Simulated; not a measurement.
# LuPd: one cell under several functionals, part 2 of 2

How much do pressure and electronic structure of LuPd hang on the functional? The cell is held and solved under LDA, PBEsol, r²SCAN. Some runs scale the volume too.

Several functionals; a database cell (COD). Earlier steps stand in the parts before.

### Step 7. PBEsol, PAW, volume × 0.96

input.yaml

```yaml
crystal:
  lattice:
    - [3.3688456935, 0.0, 0.0]
    - [0.0, 3.3688456935, 0.0]
    - [0.0, 0.0, 3.3688456935]
  atoms:
    - { symbol: Lu, position: [0.0, 0.0, 0.0] }
    - { symbol: Pd, position: [0.5, 0.5, 0.5] }
kpoints:
  mp_grid: { grid: [12, 12, 12] }
scf:
  occupations: { method: fermi_dirac, width: 0.08 }
hamiltonian:
  xc: pbesol
  pseudopotentials: { kind: paw }
output:
  forces: true
  stress: true
  eigenvalues: true
  efg: { contact_densities: true }
```

Standard output, shortened:

```text
Pd, Lu: output.efg is read without spin–orbit coupling, which moves field gradients at and beside such atoms by some per cent and up to a factor of two; PAW files take it under magnetization.noncollinear and magnetization.spin_orbit
[...]
Pseudopotentials: kind: paw
Pseudopotential: Lu, paw, valence charge 25, recommended cutoff 420 eV (normal)
Pseudopotential: Pd, paw, valence charge 18, recommended cutoff 420 eV (normal)
Functional definition: PBEsol
[...]
Crystal: 2 atoms, lattice volume = 38.233 Å³
Basis set: ecut = 420 eV, 739 PW (Γ), exchange–correlation on 48×48×48 points (8 copies of the dense FFT grid, shifted against one another)
Bands: 26, of which v1, the nominal top of the filled ones, is band 22 counted from 1 (21 counted from 0)
Symmetry: 48 space group operations
Space group: Pm-3m (ITA 221), of the structure as read, at distance tolerance 3.4e-5 Å
k-points: 84 of 1728
[...]
Free energy (F): -21519.954429 eV
[...]
E sigma→0 (E₀):  -21519.943062 eV
Entropy (-TS):   -0.022734 eV (-11.367 meV/atom)
Fermi energy:    18.678861 eV
[...]
--- Forces (eV/Å), atoms counted from 1 ---
  atom   1  Lu     0.00000000    -0.00000000    -0.00000000
  atom   2  Pd     0.00000000     0.00000000    -0.00000000
[...]
--- Stress (GPa, compression-positive) ---
        2.201917       0.000000       0.000000
        0.000000       2.201917       0.000000
        0.000000       0.000000       2.201917
  P = ⅓ Tr σ = 2.2019 GPa (22.019 kbar)
--- PAW observables at the nuclei: V_zz in 10²¹ V/m², potentials from the cell's mean, atoms counted from 1 ---
  atom   1  Lu V_zz =    +0.000000   η = 0.0000   by run symmetry: forbidden
            electrostatic potential = -13874.716443 V   contact ρ = 6956107.363534 e/Å³
  atom   2  Pd V_zz =    -0.000000   η = 0.0000   by run symmetry: forbidden
            electrostatic potential = -7253.597518 V   contact ρ = 864388.615842 e/Å³
--- Band table (eV; the first three rows and the last of 84) ---
[... band rows left out ...]
[...]
```

It took 5.4 s on 1 thread, shared host.

Read from it: pressure 2.20 GPa; no gap.

### Step 8. r²SCAN, LAPW

input.yaml

```yaml
crystal:
  lattice:
    - [3.415, 0.0, 0.0]
    - [0.0, 3.415, 0.0]
    - [0.0, 0.0, 3.415]
  atoms:
    - { symbol: Lu, position: [0.0, 0.0, 0.0] }
    - { symbol: Pd, position: [0.5, 0.5, 0.5] }
kpoints:
  mp_grid: { grid: [12, 12, 12] }
  band_path:
    path:
      - [0.0, 0.0, 0.0]
      - [0.0, 0.5, 0.0]
      - [0.5, 0.5, 0.0]
      - [0.0, 0.0, 0.0]
      - [0.5, 0.5, 0.5]
      - [0.0, 0.5, 0.0]
      - [0.5, 0.5, 0.5]
      - [0.5, 0.5, 0.0]
    npoints: 5
scf:
  occupations: { method: fermi_dirac, width: 0.08 }
hamiltonian:
  xc: r2scan
  pseudopotentials: { kind: all_electron, lapw: { basis_error: 0.00025 } }
output:
  forces: true
  stress: true
  eigenvalues: true
```

Standard output, shortened:

```text
LAPW: plane waves up to 8.519 Å⁻¹, error target 2.5e-4 eV per atom; small_component_spin mean_spin; Pd in spheres of 1.441 Å, 28 of its electrons in bands, Dirac shells []; Lu in spheres of 1.517 Å, 41 of its electrons in bands, Dirac shells []
[...]
[... 3 set-up lines as earlier in the session ...]
Functional definition: r2SCAN
[...]
Crystal: 2 atoms, lattice volume = 39.826 Å³
Basis set: ecut = 276.5161473573042 eV, 437 PW (Γ), exchange–correlation at level 3
Bands: 42, of which v1, the nominal top of the filled ones, is band 35 counted from 1 (34 counted from 0)
[... 2 set-up lines as earlier in the session ...]
k-points: 84 of 1728
[...]
the basis was enlarged: its passes take 9.3 MiB over the memory plan, 1 of 1 planned eigensolver slots
[...]
SCF iter  14: F=-533613.618689 eV  HF=-533613.618689 eV  |F-HF|=1.86e-9  |Δ(HF+E_count)|=   1.34e-8  Δρ=1.48e-6  dr2=6.85e-10  dr2_τ=1.63e-8  ethr=1.51e-11  ⟨swp⟩=3.0  Hψ=10989  notcnv=0
[...]
NSCF: frozen V_eff on 36 k-points
SCF converged after 14 iterations
Free energy (F): -533613.618689 eV
[...]
E sigma→0 (E₀):  -533613.607569 eV
Entropy (-TS):   -0.022241 eV (-11.120 meV/atom)
Fermi energy:    19.472359 eV
[...]
--- Forces (eV/Å), atoms counted from 1 ---
  atom   1  Lu    -0.00000000     0.00000000    -0.00000000
  atom   2  Pd     0.00000000    -0.00000000    -0.00000000
[...]
--- Stress (GPa, compression-positive) ---
        0.102306       0.000000       0.000000
        0.000000       0.102306       0.000000
        0.000000       0.000000       0.102306
  P = ⅓ Tr σ = 0.1023 GPa (1.023 kbar)
--- Band table (eV; the first three rows and the last of 84) ---
[...]
```

Wall time 52 s (1 thread, shared host).

Read from it: pressure 0.10 GPa; no gap.

### Step 9. r²SCAN, PAW

input.yaml: that of step 8 with these lines changed.

```diff
@@ -25,3 +25,3 @@
   xc: r2scan
-  pseudopotentials: { kind: all_electron, lapw: { basis_error: 0.00025 } }
+  pseudopotentials: { kind: paw }
 output:
@@ -30 +30,2 @@
   eigenvalues: true
+  efg: { contact_densities: true }
```

Standard output, shortened:

```text
Pd, Lu: output.efg is read without spin–orbit coupling, which moves field gradients at and beside such atoms by some per cent and up to a factor of two; PAW files take it under magnetization.noncollinear and magnetization.spin_orbit
[...]
[... 1 set-up line as earlier in the session ...]
Pseudopotential: Lu, paw, valence charge 25, recommended cutoff 500 eV (meta_gga)
Pseudopotential: Pd, paw, valence charge 18, recommended cutoff 500 eV (meta_gga)
[... 1 set-up line as earlier in the session ...]
[...]
Crystal: 2 atoms, lattice volume = 39.826 Å³
Basis set: ecut = 500 eV, 1021 PW (Γ), exchange–correlation on 100×100×100 points (64 copies of the dense FFT grid, shifted against one another)
Bands: 26, of which v1, the nominal top of the filled ones, is band 22 counted from 1 (21 counted from 0)
[... 2 set-up lines as earlier in the session ...]
[...]
Free energy (F): -21731.367828 eV
[...]
E sigma→0 (E₀):  -21731.356712 eV
Entropy (-TS):   -0.022232 eV (-11.116 meV/atom)
Fermi energy:    17.924468 eV
[...]
--- Forces (eV/Å), atoms counted from 1 ---
  atom   1  Lu    -0.00000000     0.00000000    -0.00000000
  atom   2  Pd     0.00000000     0.00000000     0.00000000
[...]
--- Stress (GPa, compression-positive) ---
        0.159591       0.000000       0.000000
       -0.000000       0.159591       0.000000
        0.000000       0.000000       0.159591
  P = ⅓ Tr σ = 0.1596 GPa (1.596 kbar)
--- PAW observables at the nuclei: V_zz in 10²¹ V/m², potentials from the cell's mean, atoms counted from 1 ---
  atom   1  Lu V_zz =    +0.000000   η = 0.0000   by run symmetry: forbidden
            electrostatic potential = -13874.567519 V   contact ρ = 6961630.488844 e/Å³
  atom   2  Pd V_zz =    +0.000000   η = 0.0000   by run symmetry: forbidden
            electrostatic potential = -7252.503175 V   contact ρ = 865109.634417 e/Å³
--- Band table (eV; the first three rows and the last of 84) ---
[... band rows left out ...]
[...]
```

It took 14 s on 1 thread, shared host.

Read from it: pressure 0.16 GPa; no gap.

### Step 10. r²SCAN, LAPW, volume × 0.96

input.yaml

```yaml
crystal:
  lattice:
    - [3.3688456935, 0.0, 0.0]
    - [0.0, 3.3688456935, 0.0]
    - [0.0, 0.0, 3.3688456935]
  atoms:
    - { symbol: Lu, position: [0.0, 0.0, 0.0] }
    - { symbol: Pd, position: [0.5, 0.5, 0.5] }
kpoints:
  mp_grid: { grid: [12, 12, 12] }
scf:
  occupations: { method: fermi_dirac, width: 0.08 }
hamiltonian:
  xc: r2scan
  pseudopotentials: { kind: all_electron, lapw: { basis_error: 0.00025 } }
output:
  forces: true
  stress: true
  eigenvalues: true
```

Standard output, shortened:

```text
LAPW: plane waves up to 8.658 Å⁻¹, error target 2.5e-4 eV per atom; small_component_spin mean_spin; Pd in spheres of 1.420 Å, 28 of its electrons in bands, Dirac shells []; Lu in spheres of 1.498 Å, 41 of its electrons in bands, Dirac shells []
[...]
[... 4 set-up lines as earlier in the session ...]
[...]
Crystal: 2 atoms, lattice volume = 38.233 Å³
Basis set: ecut = 285.57014317060424 eV, 437 PW (Γ), exchange–correlation at level 3
Bands: 42, of which v1, the nominal top of the filled ones, is band 35 counted from 1 (34 counted from 0)
[... 2 set-up lines as earlier in the session ...]
k-points: 84 of 1728
[...]
the basis was enlarged: its passes take 9.4 MiB over the memory plan, 1 of 1 planned eigensolver slots
[...]
SCF iter  15: F=-533613.593983 eV  HF=-533613.593983 eV  |F-HF|=1.16e-10  |Δ(HF+E_count)|=   6.64e-9  Δρ=8.74e-7  dr2=2.17e-10  dr2_τ=3.00e-9  ethr=9.87e-12 (applied; sched 4.09e-12)  ⟨swp⟩=3.0  Hψ=10681  notcnv=0
[...]
SCF converged after 15 iterations
Free energy (F): -533613.593983 eV
[...]
E sigma→0 (E₀):  -533613.583191 eV
Entropy (-TS):   -0.021583 eV (-10.792 meV/atom)
Fermi energy:    20.423369 eV
[...]
--- Forces (eV/Å), atoms counted from 1 ---
  atom   1  Lu    -0.00000000     0.00000000     0.00000000
  atom   2  Pd     0.00000000     0.00000000     0.00000000
[...]
--- Stress (GPa, compression-positive) ---
        5.048379       0.000000       0.000000
        0.000000       5.048379       0.000000
        0.000000       0.000000       5.048379
  P = ⅓ Tr σ = 5.0484 GPa (50.484 kbar)
--- Band table (eV; the first three rows and the last of 84) ---
[...]
```

Run time: 51 s. Hardware: 1 thread, shared host.

Read from it: pressure 5.05 GPa; no gap.

### Step 11. r²SCAN, PAW, volume × 0.96

input.yaml: that of step 10 with these lines changed.

```diff
@@ -14,3 +14,3 @@
   xc: r2scan
-  pseudopotentials: { kind: all_electron, lapw: { basis_error: 0.00025 } }
+  pseudopotentials: { kind: paw }
 output:
@@ -19 +19,2 @@
   eigenvalues: true
+  efg: { contact_densities: true }
```

Standard output, shortened:

```text
Pd, Lu: output.efg is read without spin–orbit coupling, which moves field gradients at and beside such atoms by some per cent and up to a factor of two; PAW files take it under magnetization.noncollinear and magnetization.spin_orbit
[...]
[... 4 set-up lines as earlier in the session ...]
[...]
Crystal: 2 atoms, lattice volume = 38.233 Å³
Basis set: ecut = 500 eV, 949 PW (Γ), exchange–correlation on 100×100×100 points (64 copies of the dense FFT grid, shifted against one another)
Bands: 26, of which v1, the nominal top of the filled ones, is band 22 counted from 1 (21 counted from 0)
[... 2 set-up lines as earlier in the session ...]
[...]
Free energy (F): -21731.342533 eV
[...]
E sigma→0 (E₀):  -21731.331743 eV
Entropy (-TS):   -0.021580 eV (-10.790 meV/atom)
Fermi energy:    18.810390 eV
[...]
--- Forces (eV/Å), atoms counted from 1 ---
  atom   1  Lu    -0.00000000     0.00000000    -0.00000000
  atom   2  Pd     0.00000000    -0.00000000     0.00000000
[...]
--- Stress (GPa, compression-positive) ---
        5.106846       0.000000       0.000000
        0.000000       5.106846       0.000000
        0.000000       0.000000       5.106846
  P = ⅓ Tr σ = 5.1068 GPa (51.068 kbar)
--- PAW observables at the nuclei: V_zz in 10²¹ V/m², potentials from the cell's mean, atoms counted from 1 ---
  atom   1  Lu V_zz =    +0.000000   η = 0.0000   by run symmetry: forbidden
            electrostatic potential = -13875.602109 V   contact ρ = 6961638.641854 e/Å³
  atom   2  Pd V_zz =    -0.000000   η = 0.0000   by run symmetry: forbidden
            electrostatic potential = -7253.364664 V   contact ρ = 865114.530113 e/Å³
--- Band table (eV; the first three rows and the last of 84) ---
[... band rows left out ...]
[...]
```

It took 14 s on 1 thread, shared host.

In short: pressure 5.11 GPa; no gap.

### Step 12. Comparison

| run | pressure (GPa) | SCF cycles, all passes |
| --- | --- | --- |
| LDA, LAPW | -6.38 | 14 |
| LDA, PAW | -6.37 | 8 |
| PBEsol, LAPW | -2.38 | 13 |
| PBEsol, PAW | -2.38 | 8 |
| PBEsol, LAPW, volume × 0.96 | 2.21 | 12 |
| PBEsol, PAW, volume × 0.96 | 2.20 | 7 |
| r²SCAN, LAPW | 0.10 | 14 |
| r²SCAN, PAW | 0.16 | 9 |
| r²SCAN, LAPW, volume × 0.96 | 5.05 | 15 |
| r²SCAN, PAW, volume × 0.96 | 5.11 | 10 |

### Step 13. Results

This closing draws on all 2 parts.

| quantity | value |
| --- | --- |
| pressure, LDA (LAPW) | -6.38 GPa |
| pressure, PBEsol (LAPW) | -2.38 GPa |
| pressure, r²SCAN (LAPW) | 0.10 GPa |
| pressure, PBEsol, LAPW, volume × 0.96 | 2.21 GPa |
| pressure, r²SCAN, LAPW, volume × 0.96 | 5.05 GPa |

What this shows: At the same cell the pressure rises in the order LDA (-6.4 GPa) < PBEsol (-2.4 GPa) < r²SCAN (0.1 GPa) (LAPW): the lower it is, the smaller the cell that the functional wants. A straight line through the two PBEsol volumes puts zero pressure near 19.50 Å³/atom. A straight line through the two r²SCAN volumes puts zero pressure near 19.93 Å³/atom. Over the pairs set side by side here (LDA, PBEsol, PBEsol, r²SCAN, r²SCAN), PAW stays within 0.06 GPa of LAPW. Spin-orbit coupling is left out, though the cell holds Lu; in elements this heavy it can shift bands and gaps by tenths of an eV.
